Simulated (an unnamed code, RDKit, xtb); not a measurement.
**C2H8O3Si3: which of the isomers drawn lies lowest?**

Which of a sample of isomers of C2H8O3Si3 is the most stable in the gas at 298.15 K, and what are its properties? The sample is small against all isomers, and the most stable one of this formula need not be in it.

The funnel: GFN2-xTB relaxations, single points with a density functional, relaxations at r2SCAN-D4/def2-SVP, harmonic vibrations (at GFN2-xTB), and a last energy at a higher level. All values are calculated.

## (1) Candidates

Isomers were taken from a list of plausible structures; this is a sample, not all of them. That gives 7 candidates.

```tsv
label	SMILES	spin
c232	C#C[SiH2]O[Si@H](O)O[SiH3]	singlet
c246	O=C(O)[Si@H]1C[SiH2][SiH2]O1	singlet
c251	C#C[Si@@](O)(O[SiH3])[SiH2]O	singlet
c558	C#C[Si@@H](O[SiH3])O[SiH2]O	singlet
c567	C=C[SiH]1O[SiH2]O[SiH2]O1	singlet
c879	O[Si](O)(C#C[SiH3])O[SiH3]	singlet
c911	[SiH3]OC1=CO[SiH2][SiH2]O1	singlet
```

Candidates are built by distance geometry, with a force field where one applies, in up to four conformers (letters a to d).

## (2) First filter: tight binding

All 19 starts are relaxed the same way. One of them, c251c (taken from a list of plausible isomers, embedded by distance geometry and MMFF94), in full:

start.xyz reads:

```xyz
16
c251c
C      0.446544     2.376444     0.099487
C      0.794640     1.253016     0.211229
O      2.577596    -0.885236    -0.786917
O      2.082844    -0.761825     1.881514
O     -0.860270    -2.027433    -1.563390
Si     1.420290    -0.505942     0.401927
Si     1.626740    -0.809069     3.476203
Si    -0.457960    -1.980629     0.052116
H      0.115593     3.378702    -0.003734
H      3.415966    -0.363025    -0.643228
H      0.579823    -1.784218     3.647569
H      2.830636    -1.238171     4.310191
H      1.158268     0.572123     3.897030
H     -1.612978    -1.578485     0.882076
H     -0.057855    -3.393285     0.465194
H     -0.163618    -2.116982    -2.178160
```

Launch:

```
$ xtb start.xyz --gfn 2 --opt
```

Standard output, shortened:

```text
* xtb version 6.7.1
[...]
          :  # basis functions                  58          :
[...]
          :  # electrons                        46          :
[...]
          :  Hamiltonian                  GFN2-xTB          :
[...]
          :  net charge                          0          :
          :  unpaired electrons                  0          :
[...]
   *** convergence criteria satisfied after 14 iterations ***
[...]
   *** GEOMETRY OPTIMIZATION CONVERGED AFTER 17 ITERATIONS ***
[...]
   *** convergence criteria satisfied after 3 iterations ***
[...]
         ::                     SUMMARY                     ::
         :::::::::::::::::::::::::::::::::::::::::::::::::::::
         :: total energy             -25.875446343013 Eh    ::
         :: gradient norm              0.000783142336 Eh/a0 ::
         :: HOMO-LUMO gap              4.161632756212 eV    ::
         ::.................................................::
         :: SCC energy               -26.165157974680 Eh    ::
         :: -> isotropic ES            0.105773477280 Eh    ::
         :: -> anisotropic ES         -0.000504718656 Eh    ::
         :: -> anisotropic XC          0.007683011091 Eh    ::
         :: -> dispersion             -0.013149429725 Eh    ::
         :: repulsion energy           0.289711631667 Eh    ::
         :: add. restraining           0.000000000000 Eh    ::
         :: total charge               0.000000000000 e     ::
         :::::::::::::::::::::::::::::::::::::::::::::::::::::
[...]
        23        2.0000           -0.3607234              -9.8158 (HOMO)
        24                         -0.2077862              -5.6542 (LUMO)
[...]
     #   Z          covCN         q      C6AA      α(0)
     1   6 C        1.910    -0.081    33.314     9.321
     2   6 C        1.860    -0.127    34.690     9.514
     3   8 O        1.575    -0.494    22.822     6.446
     4   8 O        1.539    -0.477    22.494     6.398
     5   8 O        1.576    -0.487    22.666     6.424
     6  14 Si       3.441     0.537   102.634    19.772
     7  14 Si       3.594     0.513    97.866    19.005
     8  14 Si       3.557     0.453   100.057    19.258
     9   1 H        0.928     0.074     2.040     2.233
    10   1 H        0.809     0.304     0.709     1.323
    11   1 H        0.918    -0.112     5.999     3.831
    12   1 H        0.919    -0.096     5.433     3.645
    13   1 H        0.919    -0.105     5.734     3.745
    14   1 H        0.918    -0.106     5.791     3.764
[...]
     #   Z sym  total        # sym  WBO       # sym  WBO       # sym  WBO
 ---------------------------------------------------------------------------
     1   6 C    3.972 --     2 C    2.926     9 H    0.966
     2   6 C    3.946 --     1 C    2.926     6 Si   0.900
     3   8 O    2.156 --     6 Si   1.160    10 H    0.883
     4   8 O    2.308 --     7 Si   1.125     6 Si   1.022
     5   8 O    2.173 --     8 Si   1.214    16 H    0.889
     6  14 Si   4.031 --     3 O    1.160     4 O    1.022     2 C    0.900
                             8 Si   0.755
     7  14 Si   3.846 --     4 O    1.125    12 H    0.892    13 H    0.892
                            11 H    0.891
     8  14 Si   3.866 --     5 O    1.214    14 H    0.895    15 H    0.885
                             6 Si   0.755
     9   1 H    0.993 --     1 C    0.966
    10   1 H    0.907 --     3 O    0.883
[...]
molecular dipole:
                 x           y           z       tot (Debye)
 q only:        0.321       0.057      -0.066
   full:        0.665       0.244      -0.138       1.835
molecular quadrupole (traceless):
[...]
          | TOTAL ENERGY              -25.875446343013 Eh   |
          | GRADIENT NORM               0.000783142336 Eh/α |
          | HOMO-LUMO GAP               4.161632756212 eV   |
           -------------------------------------------------
[...]
```

Hardware: 2 threads of Intel Xeon at 2.70GHz, shared host.

## (3) Distinct minima at GFN2-xTB

19 of the 19 relaxations converged. 19 distinct structures remain:

```tsv
label	start	SMILES after	spin	energy (kcal/mol)
c567a	drawn	C=C[SiH]1O[SiH2]O[SiH2]O1	singlet	0.0
c558b	drawn	C#C[Si@@H](O[SiH3])O[SiH2]O	singlet	60.0
c232a	drawn	C#C[SiH2]O[Si@H](O)O[SiH3]	singlet	60.2
c558d	drawn	C#C[Si@@H](O[SiH3])O[SiH2]O	singlet	60.2
c232b	drawn	C#C[SiH2]O[Si@H](O)O[SiH3]	singlet	60.3
c232c	drawn	C#C[SiH2]O[Si@H](O)O[SiH3]	singlet	60.6
c558c	drawn	C#C[Si@@H](O[SiH3])O[SiH2]O	singlet	60.8
c232d	drawn	C#C[SiH2]O[Si@H](O)O[SiH3]	singlet	61.0
c558a	drawn	C#C[Si@@H](O[SiH3])O[SiH2]O	singlet	61.8
c911a	drawn	[SiH3]OC1=CO[SiH2][SiH2]O1	singlet	93.3
c879b	drawn	O[Si](O)(C#C[SiH3])O[SiH3]	singlet	100.5
c879a	drawn	O[Si](O)(C#C[SiH3])O[SiH3]	singlet	100.5
c251c	drawn	C#C[Si@@](O)(O[SiH3])[SiH2]O	singlet	107.1
c251d	drawn	C#C[Si@@](O)(O[SiH3])[SiH2]O	singlet	107.4
c251a	drawn	C#C[Si@@](O)(O[SiH3])[SiH2]O	singlet	108.2
c251b	drawn	C#C[Si@@](O)(O[SiH3])[SiH2]O	singlet	108.4
c246a	drawn	O=C(O)[Si@H]1C[SiH2][SiH2]O1	singlet	137.3
c246c	drawn	O=C(O)[Si@H]1C[SiH2][SiH2]O1	singlet	137.3
c246b	drawn	O=C(O)[Si@H]1C[SiH2][SiH2]O1	singlet	137.6
```

## (4) Second filter: single points

A choice of the minima (the low ones first, few conformers of a pattern, up to a cap) and the lowest that fell apart get a single point at r2SCAN-D4/def2-SVP on the tight-binding geometry, and one at HF/STO-3G for comparison. The lowest singlets are also tried as triplets at the same geometry (label ending in t). The first, c567a:

input.yaml reads:

```yaml
crystal:
  periodic: [false, false, false]
  atoms:
    - {symbol: C, position_ang: [1.851649, 1.540030, 0.761768]}
    - {symbol: C, position_ang: [1.125098, 0.433082, 0.776270]}
    - {symbol: O, position_ang: [0.400620, 0.745421, -1.970490]}
    - {symbol: O, position_ang: [-2.185278, 1.213958, -2.292725]}
    - {symbol: O, position_ang: [-1.367285, -0.396332, -0.356881]}
    - {symbol: Si, position_ang: [0.220648, -0.271261, -0.709826]}
    - {symbol: Si, position_ang: [-0.697412, 1.552589, -2.851551]}
    - {symbol: Si, position_ang: [-2.669858, 0.274667, -1.058354]}
    - {symbol: H, position_ang: [1.955007, 2.126133, -0.137111]}
    - {symbol: H, position_ang: [2.368677, 1.909657, 1.635000]}
    - {symbol: H, position_ang: [1.053401, -0.128929, 1.699218]}
    - {symbol: H, position_ang: [0.635022, -1.586824, -1.181043]}
    - {symbol: H, position_ang: [-0.625754, 1.029787, -4.206130]}
    - {symbol: H, position_ang: [-0.467995, 2.970388, -2.621043]}
    - {symbol: H, position_ang: [-3.448417, -0.809692, -1.634581]}
    - {symbol: H, position_ang: [-3.281563, 1.148842, -0.070565]}
basis:
  gaussian:
    orbitals: def2-SVP
hamiltonian:
  xc: {name: r2SCAN}
  dispersion: d4
scf:
  lower_state_search: "off"
```

Launch:

```
$ dft run input.yaml --threads 2 --pin off --max-ram 5220MiB --events-out events.jsonl --progress --plain --runs-dir runs
```

Standard output, shortened:

```text
Warning: RAYON_NUM_THREADS=2 ignored (pool sized by the plan → 2); use --threads N
Functional definition: r2SCAN
  name "r2SCAN"
[...]
1797 factors; their error is unknown
[...]
mean field -31964.27687789 eV, -1174.6655090973 hartree, gradient 6.9e-6 eV, S^2 0.000000; 0 other end points of the search recorded, 0 dependent functions left out
reference -31964.27689147 eV, -1174.6655095966 hartree; 43, 43 occupied and 121, 121 virtual orbitals, 1797 factors
Total energy: -31964.41221437 eV, -1174.6704826214 hartree
Checks for a lower state left out: stability, starts, cluster_reference, orbital_swaps, neighbouring_geometries, increment
```

Wall time 4.5 s (2 threads of Intel Xeon at 2.70GHz, shared host).

Relative energies in kcal/mol, each column from its lowest structure that stays in one piece:

```tsv
label	SMILES	spin	GFN2-xTB	HF/STO-3G	r2SCAN-D4/def2-SVP
c567a	C=C[SiH]1O[SiH2]O[SiH2]O1	singlet	0.0	0.0	0.0
c232a	C#C[SiH2]O[Si@H](O)O[SiH3]	singlet	60.2	61.2	59.6
c558d	C#C[Si@@H](O[SiH3])O[SiH2]O	singlet	60.2	65.1	63.2
c558b	C#C[Si@@H](O[SiH3])O[SiH2]O	singlet	60.0	67.7	63.6
c567at	C=C[SiH]1O[SiH2]O[SiH2]O1	triplet	–	–	95.1
c232at	C#C[SiH2]O[Si@H](O)O[SiH3]	triplet	–	–	175.2
c558dt	C#C[Si@@H](O[SiH3])O[SiH2]O	triplet	–	–	181.2
```

## (5) Relaxing the best candidates

3 candidates are relaxed at r2SCAN-D4/def2-SVP (chosen among the lowest in one piece). The first, c567a:

Changes to input.yaml since step 4:

```diff
@@ -20,8 +20,5 @@
 basis:
-  gaussian:
-    orbitals: def2-SVP
-hamiltonian:
-  xc: {name: r2SCAN}
-  dispersion: d4
-scf:
-  lower_state_search: "off"
+  gaussian: {orbitals: def2-SVP}
+hamiltonian: {xc: r2scan, dispersion: d4}
+scf: {lower_state_search: "off"}
+relax: {f_tol: 0.006}
```

Launch:

```
$ dft run input.yaml --threads 2 --pin off --max-ram 5220MiB --events-out events.jsonl --progress --plain --runs-dir runs
```

Standard output, shortened:

```text
Warning: RAYON_NUM_THREADS=2 ignored (pool sized by the plan → 2); use --threads N
[...]
[... 2 set-up lines as earlier in the session ...]
[...]
1797 factors; their error is unknown
[...]
mean field -31964.27687746 eV, -1174.6655090818 hartree, gradient 1.3e-6 eV, S^2 0.000000; 0 other end points of the search recorded, 0 dependent functions left out
[...]
reference -31964.27689105 eV, -1174.6655095811 hartree; 43, 43 occupied and 121, 121 virtual orbitals, 1797 factors
relax step   1: F+E_penalty+E_count = -31964.41220036 eV  Δ(F+E_penalty+E_count) = +0.000e0 eV  max|allowed force component| = 1.197e0 eV/Å  Δτ_max = 0.0000 Å  (20 SCF iters, accepted)
[...]
relax step   5: F+E_penalty+E_count = -31964.79670625 eV  Δ(F+E_penalty+E_count) = -2.390e-2 eV  max|allowed force component| = 2.559e-1 eV/Å  Δτ_max = 0.0987 Å  (20 SCF iters, accepted)
[...]
Atom 7 at    -2.688681     0.269565    -1.021612 Å, force     0.003782    -0.002481     0.003213 eV/Å
Atom 8 at     1.851194     2.104803    -0.245631 Å, force     0.000311    -0.000135     0.001340 eV/Å
Atom 9 at     2.257936     2.012290     1.572687 Å, force     0.000301    -0.001858    -0.002224 eV/Å
Atom 10 at     1.060643    -0.122636     1.747645 Å, force    -0.000843     0.000933    -0.000463 eV/Å
Atom 11 at     0.819714    -1.698272    -1.052424 Å, force    -0.000181     0.000664    -0.000447 eV/Å
Atom 12 at    -0.604813     1.190488    -4.281876 Å, force     0.000013     0.000271     0.000596 eV/Å
Atom 13 at    -0.314087     3.030702    -2.688716 Å, force    -0.000038    -0.000308     0.000122 eV/Å
Atom 14 at    -3.641304    -0.715891    -1.593900 Å, force     0.000523     0.000681     0.000069 eV/Å
Atom 15 at    -3.327912     1.072189     0.053067 Å, force     0.000134    -0.000128    -0.000824 eV/Å
Dipole moment:     0.103737     0.093808     0.135409 e Å
Checks for a lower state left out: stability, starts, cluster_reference, orbital_swaps, neighbouring_geometries, increment
```

Wall time 95 s (2 threads of Intel Xeon at 2.70GHz, shared host).

Energy change by step (eV): 0.0000, -0.3273, -0.3606, -0.3535, -0.3845, -0.3856, -0.3724, -0.3899, -0.3901, -0.3902, -0.3903, -0.3904, -0.3906, -0.3909, -0.3910, -0.3910, -0.3911, -0.3911, -0.3911.

After the run. Bond lengths: C1–C2 1.343 Å, C2–Si6 1.854 Å, O3–Si6 1.669 Å, O5–Si6 1.670 Å, O3–Si7 1.664 Å, O4–Si7 1.664 Å, O4–Si8 1.666 Å, O5–Si8 1.663 Å, C1–H9 1.097 Å, C1–H10 1.097 Å, C2–H11 1.100 Å, Si6–H12 1.484 Å, Si7–H13 1.485 Å, Si7–H14 1.486 Å, Si8–H15 1.485 Å, Si8–H16 1.486 Å. Some angles: C1–C2–Si6 122.0°, C2–Si6–O3 108.4°, C2–Si6–O5 110.4°, O3–Si6–O5 107.3°, Si6–O3–Si7 132.2°, Si6–O5–Si8 132.3°, O3–Si7–O4 107.7°, Si7–O4–Si8 132.5°, O4–Si8–O5 107.5°, C1–C2–H11 118.5°.

## (6) The relaxed candidates

```tsv
label	spin	r2SCAN-D4/def2-SVP (kcal/mol)	r2SCAN-D4/def2-SVP, relaxed (kcal/mol)	time
c567a	singlet	0.0	0.0	95 s
c232a	singlet	59.6	61.6	2.9 min
c558d	singlet	63.2	62.9	3.2 min
```

c567a: Bond lengths: C1–C2 1.343 Å, C2–Si6 1.854 Å, O3–Si6 1.669 Å, O5–Si6 1.670 Å, O3–Si7 1.664 Å, O4–Si7 1.664 Å, O4–Si8 1.666 Å, O5–Si8 1.663 Å, C1–H9 1.097 Å, C1–H10 1.097 Å, C2–H11 1.100 Å, Si6–H12 1.484 Å, Si7–H13 1.485 Å, Si7–H14 1.486 Å, Si8–H15 1.485 Å, Si8–H16 1.486 Å. Some angles: C1–C2–Si6 122.0°, C2–Si6–O3 108.4°, C2–Si6–O5 110.4°, O3–Si6–O5 107.3°, Si6–O3–Si7 132.2°, Si6–O5–Si8 132.3°, O3–Si7–O4 107.7°, Si7–O4–Si8 132.5°, O4–Si8–O5 107.5°, C1–C2–H11 118.5°.

c232a: Bond lengths: C1–C2 1.222 Å, C2–Si6 1.837 Å, O3–Si6 1.661 Å, O3–Si7 1.658 Å, O4–Si7 1.644 Å, O5–Si7 1.650 Å, O5–Si8 1.661 Å, C1–H9 1.076 Å, Si6–H10 1.489 Å, Si6–H11 1.485 Å, Si7–H12 1.475 Å, O4–H13 0.964 Å, Si8–H14 1.489 Å, Si8–H15 1.494 Å, Si8–H16 1.492 Å. Some angles: C1–C2–Si6 179.0°, C2–Si6–O3 109.7°, Si6–O3–Si7 134.8°, O3–Si7–O4 109.7°, O3–Si7–O5 106.4°, O4–Si7–O5 111.6°, Si7–O5–Si8 148.6°, C2–C1–H9 179.9°, C2–Si6–H10 108.5°, C2–Si6–H11 109.2°.

c558d: Bond lengths: C1–C2 1.221 Å, C2–Si6 1.833 Å, O3–Si6 1.648 Å, O4–Si6 1.655 Å, O3–Si7 1.667 Å, O4–Si8 1.664 Å, O5–Si8 1.665 Å, C1–H9 1.076 Å, Si6–H10 1.476 Å, Si7–H11 1.492 Å, Si7–H12 1.490 Å, Si7–H13 1.490 Å, Si8–H14 1.487 Å, Si8–H15 1.482 Å, O5–H16 0.965 Å. Some angles: C1–C2–Si6 179.6°, C2–Si6–O3 108.7°, C2–Si6–O4 108.8°, O3–Si6–O4 110.2°, Si6–O3–Si7 143.3°, Si6–O4–Si8 135.5°, O4–Si8–O5 110.4°, C2–C1–H9 179.9°, C2–Si6–H10 111.6°, O3–Si6–H10 109.1°.

## (7) Are they minima? Harmonic frequencies

The lowest few in one piece go on as finalists. In this search the thermal terms come from GFN2-xTB at its own nearest minimum. The first, c567a:

start.xyz reads:

```xyz
16
c567a
C      1.770746     1.557325     0.701577
C      1.108435     0.391803     0.776791
O      0.453567     0.675924    -1.992157
O     -2.152337     1.289534    -2.224905
O     -1.362223    -0.532994    -0.418973
Si     0.275870    -0.363240    -0.697958
Si    -0.640186     1.589925    -2.851660
Si    -2.688681     0.269565    -1.021612
H      1.851194     2.104803    -0.245631
H      2.257936     2.012290     1.572687
H      1.060643    -0.122636     1.747645
H      0.819714    -1.698272    -1.052424
H     -0.604813     1.190488    -4.281876
H     -0.314087     3.030702    -2.688716
H     -3.641304    -0.715891    -1.593900
H     -3.327912     1.072189     0.053067
```

Launch:

```
$ xtb start.xyz --gfn 2 --ohess tight
```

Standard output, shortened:

```text
* xtb version 6.7.1
[...]
          :  # basis functions                  58          :
[...]
          :  # electrons                        46          :
[...]
          :  Hamiltonian                  GFN2-xTB          :
[...]
          :  net charge                          0          :
          :  unpaired electrons                  0          :
[...]
   *** convergence criteria satisfied after 13 iterations ***
[...]
   *** GEOMETRY OPTIMIZATION CONVERGED AFTER 19 ITERATIONS ***
[...]
   *** convergence criteria satisfied after 3 iterations ***
[...]
         ::                     SUMMARY                     ::
         :::::::::::::::::::::::::::::::::::::::::::::::::::::
         :: total energy             -26.046140682772 Eh    ::
         :: gradient norm              0.000165835403 Eh/a0 ::
         :: HOMO-LUMO gap              4.376995286975 eV    ::
         ::.................................................::
         :: SCC energy               -26.295262706077 Eh    ::
         :: -> isotropic ES            0.117049761879 Eh    ::
         :: -> anisotropic ES         -0.006016951293 Eh    ::
         :: -> anisotropic XC         -0.004082404746 Eh    ::
         :: -> dispersion             -0.014537060671 Eh    ::
         :: repulsion energy           0.249122023304 Eh    ::
         :: add. restraining           0.000000000000 Eh    ::
         :: total charge              -0.000000000000 e     ::
         :::::::::::::::::::::::::::::::::::::::::::::::::::::
[...]
        23        2.0000           -0.3944525             -10.7336 (HOMO)
        24                         -0.2336007              -6.3566 (LUMO)
[...]
molecular dipole:
                 x           y           z       tot (Debye)
 q only:        0.060       0.018       0.019
   full:        0.124       0.090       0.154       0.553
molecular quadrupole (traceless):
[...]
          | TOTAL ENERGY              -26.046140682766 Eh   |
          | TOTAL ENTHALPY            -25.935945571058 Eh   |
          | TOTAL FREE ENERGY         -25.984776063496 Eh   |
          | GRADIENT NORM               0.000165886848 Eh/α |
[...]
```

## (8) Thermal terms of the finalists

As xtb prints them, at 298.15 K, with its own treatment of low modes:

```tsv
label	SMILES	spin	lowest mode (cm⁻¹)	zero-point (kcal/mol)	G − E (kcal/mol)
c567a	C=C[SiH]1O[SiH2]O[SiH2]O1	singlet	31	61.6	38.5
c232a	C#C[SiH2]O[Si@H](O)O[SiH3]	singlet	25	56.6	31.2
c558d	C#C[Si@@H](O[SiH3])O[SiH2]O	singlet	19	56.8	31.6
```

## (9) Energies at the top level

Single points at CCSD(T)/def2-SVP + MP2/def2-TZVPP - MP2/def2-SVP on the refined geometries decide the order.

c567a, CCSD(T)/def2-SVP:

input.yaml reads:

```yaml
crystal:
  periodic: [false, false, false]
  atoms:
    - {symbol: C, position_ang: [1.770746, 1.557325, 0.701577]}
    - {symbol: C, position_ang: [1.108435, 0.391803, 0.776791]}
    - {symbol: O, position_ang: [0.453567, 0.675924, -1.992157]}
    - {symbol: O, position_ang: [-2.152337, 1.289534, -2.224905]}
    - {symbol: O, position_ang: [-1.362223, -0.532994, -0.418973]}
    - {symbol: Si, position_ang: [0.275870, -0.363240, -0.697958]}
    - {symbol: Si, position_ang: [-0.640186, 1.589925, -2.851660]}
    - {symbol: Si, position_ang: [-2.688681, 0.269565, -1.021612]}
    - {symbol: H, position_ang: [1.851194, 2.104803, -0.245631]}
    - {symbol: H, position_ang: [2.257936, 2.012290, 1.572687]}
    - {symbol: H, position_ang: [1.060643, -0.122636, 1.747645]}
    - {symbol: H, position_ang: [0.819714, -1.698272, -1.052424]}
    - {symbol: H, position_ang: [-0.604813, 1.190488, -4.281876]}
    - {symbol: H, position_ang: [-0.314087, 3.030702, -2.688716]}
    - {symbol: H, position_ang: [-3.641304, -0.715891, -1.593900]}
    - {symbol: H, position_ang: [-3.327912, 1.072189, 0.053067]}
basis:
  gaussian: {orbitals: def2-SVP}
magnetization: {spin_polarized: false, initial_magnetization: 0}
correlation: {method: ccsd_t, frozen_orbitals: {C: 1, O: 1, H: 0, Si: 5}}
```

Launch:

```
$ dft run input.yaml --threads 2 --pin off --max-ram 5220MiB --events-out events.jsonl --progress --plain --runs-dir runs
```

Standard output, shortened:

```text
Warning: RAYON_NUM_THREADS=2 ignored (pool sized by the plan → 2); use --threads N
Functional definition: HF
  name "HF"
[...]
1579 factors; integrals over basis functions are off by at most 1.4e-3 eV
[...]
mean field -31879.46572151 eV, -1171.5487565875 hartree, gradient 2.1e-6 eV, S^2 0.000000; 0 other end points of the search recorded, 0 dependent functions left out; unrestricted orbitals would lower it
20 core orbitals not correlated: weight in the atoms' cores, before any rotation towards them, 1.000 or more for the frozen orbitals, at most 0.000 for the correlated occupied ones
reference -31879.46572151 eV, -1171.5487565875 hartree; 23, 23 occupied and 121, 121 virtual orbitals, 1579 factors
second order -29.35281531 eV of doubles, -0.00000000 eV of singles
cycle   1  -30.12517246 eV  change   -7.7e-1 eV  update   1.3e-1
[...]
cycle   8  -31.17481310 eV  change    5.7e-5 eV  update   5.3e-5
perturbative correction -0.86277890 eV, -0.0317065398 hartree
Total energy: -31911.50331351 eV, -1172.7261163776 hartree
```

It took 75 s on 2 threads of Intel Xeon at 2.70GHz, shared host; peak memory 1.6 GiB.

(Continued in part 2 of 2.)
